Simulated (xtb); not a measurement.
**GaGeH4OF (SMILES [F][GaH][O][GeH3]): GFN1-xTB**

What is the energy change on altering one bond length of GaGeH4OF at GFN1-xTB? 

The calculation is run with xtb 6.7.1.

17 further runs of the same task are left out: 1 that didn't finish, 16 set aside as unsound or not needed.

### 1 Starting point

The species is GaGeH4OF (8 atoms), meant as a singlet with charge 0. As SMILES, `[F][GaH][O][GeH3]`. The shape comes from GFN2-xTB, which is rough for such elements, and wasn't checked as a minimum. This is one conformer, not always the lowest.

Bond lengths: F1–Ga2 1.739 Å, Ga2–O3 1.721 Å, O3–Ge4 1.757 Å, Ga2–H5 1.502 Å, Ge4–H6 1.501 Å, Ge4–H7 1.503 Å, Ge4–H8 1.500 Å. Angles: F1–Ga2–O3 121.5°, Ga2–O3–Ge4 159.3°, F1–Ga2–H5 120.8°, O3–Ga2–H5 117.7°, O3–Ge4–H6 106.0°, O3–Ge4–H7 103.6°, O3–Ge4–H8 108.9°, H6–Ge4–H7 112.5°, H6–Ge4–H8 112.2°, H7–Ge4–H8 112.8°.

### 2 Energy and forces at GFN1-xTB

Contents of in.coord:

```
$coord angs
    -2.9197400     0.0877100    -0.5321100  F
    -1.4244300     0.9318900    -0.8086400  Ga
     0.0738700     0.3215500    -0.2217300  O
     1.2037200    -0.7156000     0.6365000  Ge
    -1.3994100     2.2175300    -1.5842400  H
     1.3474800    -0.1249500     2.0089300  H
     2.4657200    -0.6079600    -0.1720700  H
     0.6528000    -2.1101700     0.6733700  H
$end
```

Run with:

```
$ xtb in.coord --gfn1 --grad | tee xtb.out
```

The log of the run:

```text
* xtb version 6.7.1
[...]
[WARNING] Please study the warnings concerning your input carefully
-1- prog_main_parseArguments: The use of '--gfn1' is discouraged, please use '--gfn 1' next time
########################################################################
[...]
          :  # basis functions                  36          :
[...]
          :  # electrons                        24          :
[...]
          :  Hamiltonian                  GFN1-xTB          :
[...]
          :  net charge                          0          :
          :  unpaired electrons                  0          :
[...]
   *** convergence criteria satisfied after 12 iterations ***
[...]
         ::                     SUMMARY                     ::
         :::::::::::::::::::::::::::::::::::::::::::::::::::::
         :: total energy             -15.062035073345 Eh    ::
         :: gradient norm              0.027864053346 Eh/a0 ::
         :: HOMO-LUMO gap              6.022302742352 eV    ::
         ::.................................................::
         :: SCC energy               -15.112607709928 Eh    ::
         :: -> electrostatic           0.090363309933 Eh    ::
         :: repulsion energy           0.052463074468 Eh    ::
         :: dispersion energy         -0.001890437884 Eh    ::
         :: halogen bond corr.         0.000000000000 Eh    ::
         :: add. restraining           0.000000000000 Eh    ::
         :: total charge              -0.000000000000 e     ::
         :::::::::::::::::::::::::::::::::::::::::::::::::::::
[...]
        12        2.0000           -0.4613025             -12.5527 (HOMO)
        13                         -0.2399869              -6.5304 (LUMO)
[...]
     #   Z sym  total        # sym  WBO       # sym  WBO       # sym  WBO
 ---------------------------------------------------------------------------
     1   9 F    1.125 --     2 Ga   1.020
     2  31 Ga   3.059 --     3 O    1.052     1 F    1.020     5 H    0.878
     3   8 O    2.354 --     4 Ge   1.140     2 Ga   1.052
     4  32 Ge   3.952 --     3 O    1.140     8 H    0.904     6 H    0.903
                             7 H    0.903
     5   1 H    1.004 --     2 Ga   0.878
     6   1 H    1.000 --     4 Ge   0.903
     7   1 H    0.999 --     4 Ge   0.903
     8   1 H    0.998 --     4 Ge   0.904
 ---------------------------------------------------------------------------
[...]
          | TOTAL ENERGY              -15.062035073345 Eh   |
          | GRADIENT NORM               0.027864053346 Eh/α |
          | HOMO-LUMO GAP               6.022302742352 eV   |
           -------------------------------------------------
[...]
```

Standard error:

```text
normal termination of xtb
```

It took 0.038 s on 1 thread of Intel Xeon Platinum 8488C (Sapphire Rapids), shared host.

### 3 The distorted shape at the same level

Contents of xtb.inp:

```
$chrg 0
$spin 0
$end
```

Contents of mol.xyz:

```xyz
8
start
F     -3.66739    -0.33438    -0.39385
Ga    -1.42443     0.93189    -0.80864
O      0.07387     0.32155    -0.22173
Ge     1.20372    -0.71560     0.63650
H     -1.39941     2.21753    -1.58424
H      1.34748    -0.12495     2.00893
H      2.46572    -0.60796    -0.17207
H      0.65280    -2.11017     0.67337
```

Run with:

```
$ xtb -I xtb.inp --grad --gfn 1 --json -- mol.xyz > out.txt 2> xtb.err
```

The log of the run:

```text
* xtb version 6.7.1
[...]
          :  # basis functions                  36          :
[...]
          :  # electrons                        24          :
[...]
          :  Hamiltonian                  GFN1-xTB          :
[...]
          :  net charge                          0          :
          :  unpaired electrons                  0          :
[...]
   *** convergence criteria satisfied after 12 iterations ***
[...]
         ::                     SUMMARY                     ::
         :::::::::::::::::::::::::::::::::::::::::::::::::::::
         :: total energy             -14.990391665171 Eh    ::
         :: gradient norm              0.069652855991 Eh/a0 ::
         :: HOMO-LUMO gap              2.562706385683 eV    ::
         ::.................................................::
         :: SCC energy               -15.036390146742 Eh    ::
         :: -> electrostatic           0.115181319798 Eh    ::
         :: repulsion energy           0.047991611942 Eh    ::
         :: dispersion energy         -0.001993130371 Eh    ::
         :: halogen bond corr.         0.000000000000 Eh    ::
         :: add. restraining           0.000000000000 Eh    ::
         :: total charge               0.000000000000 e     ::
         :::::::::::::::::::::::::::::::::::::::::::::::::::::
[...]
        12        2.0000           -0.4184325             -11.3861 (HOMO)
        13                         -0.3242548              -8.8234 (LUMO)
[...]
     #   Z sym  total        # sym  WBO       # sym  WBO       # sym  WBO
 ---------------------------------------------------------------------------
     1   9 F    0.944 --     2 Ga   0.804
     2  31 Ga   2.917 --     3 O    1.121     5 H    0.853     1 F    0.804
     3   8 O    2.380 --     2 Ga   1.121     4 Ge   1.085
     4  32 Ge   3.926 --     3 O    1.085     8 H    0.902     6 H    0.901
                             7 H    0.898
     5   1 H    1.006 --     2 Ga   0.853
     6   1 H    0.999 --     4 Ge   0.901
     7   1 H    0.997 --     4 Ge   0.898
     8   1 H    0.999 --     4 Ge   0.902
 ---------------------------------------------------------------------------
[...]
          | TOTAL ENERGY              -14.990391665171 Eh   |
          | GRADIENT NORM               0.069652855991 Eh/α |
          | HOMO-LUMO GAP               2.562706385683 eV   |
           -------------------------------------------------
[...]
```

Standard error:

```text
normal termination of xtb
```

It took 0.042 s on 1 thread of Intel Xeon Platinum 8488C (Sapphire Rapids), shared host.

### 4 Results

Level: GFN1-xTB.

| quantity | value |
| --- | --- |
| first shape: total energy | -15.06204 Eh |
| first shape: dipole moment | 1.68 D |
| first shape: HOMO energy | -12.55 eV |
| first shape: LUMO energy | -6.53 eV |
| first shape: HOMO–LUMO gap | 6.02 eV |
| first shape: dispersion energy | -4.96 kJ/mol |
| first shape: largest force on an atom | 1.128 eV/Å |
| distorted shape: total energy | -14.99039 Eh |
| distorted shape: dipole moment | 5.86 D |
| distorted shape: HOMO energy | -11.39 eV |
| distorted shape: LUMO energy | -8.82 eV |
| distorted shape: HOMO–LUMO gap | 2.56 eV |
| distorted shape: dispersion energy | -5.23 kJ/mol |
| distorted shape: largest force on an atom | 2.525 eV/Å |
| energy change with the F1–Ga2 bond stretched from 1.739 to 2.609 Å | 1.950 eV |

In words: With the F1–Ga2 bond stretched from 1.739 to 2.609 Å the energy rises by 1.95 eV (188 kJ/mol). The first shape isn't relaxed at this level, so the change isn't measured from a minimum. The largest force (first shape) is 1.13 eV/Å: the shape isn't a stationary point for this species at this level. Mulliken charges (first shape) run from -0.50 on O3 to +0.65 on Ga2. Mulliken charges (distorted shape) run from -0.48 on O3 to +0.65 on Ga2.
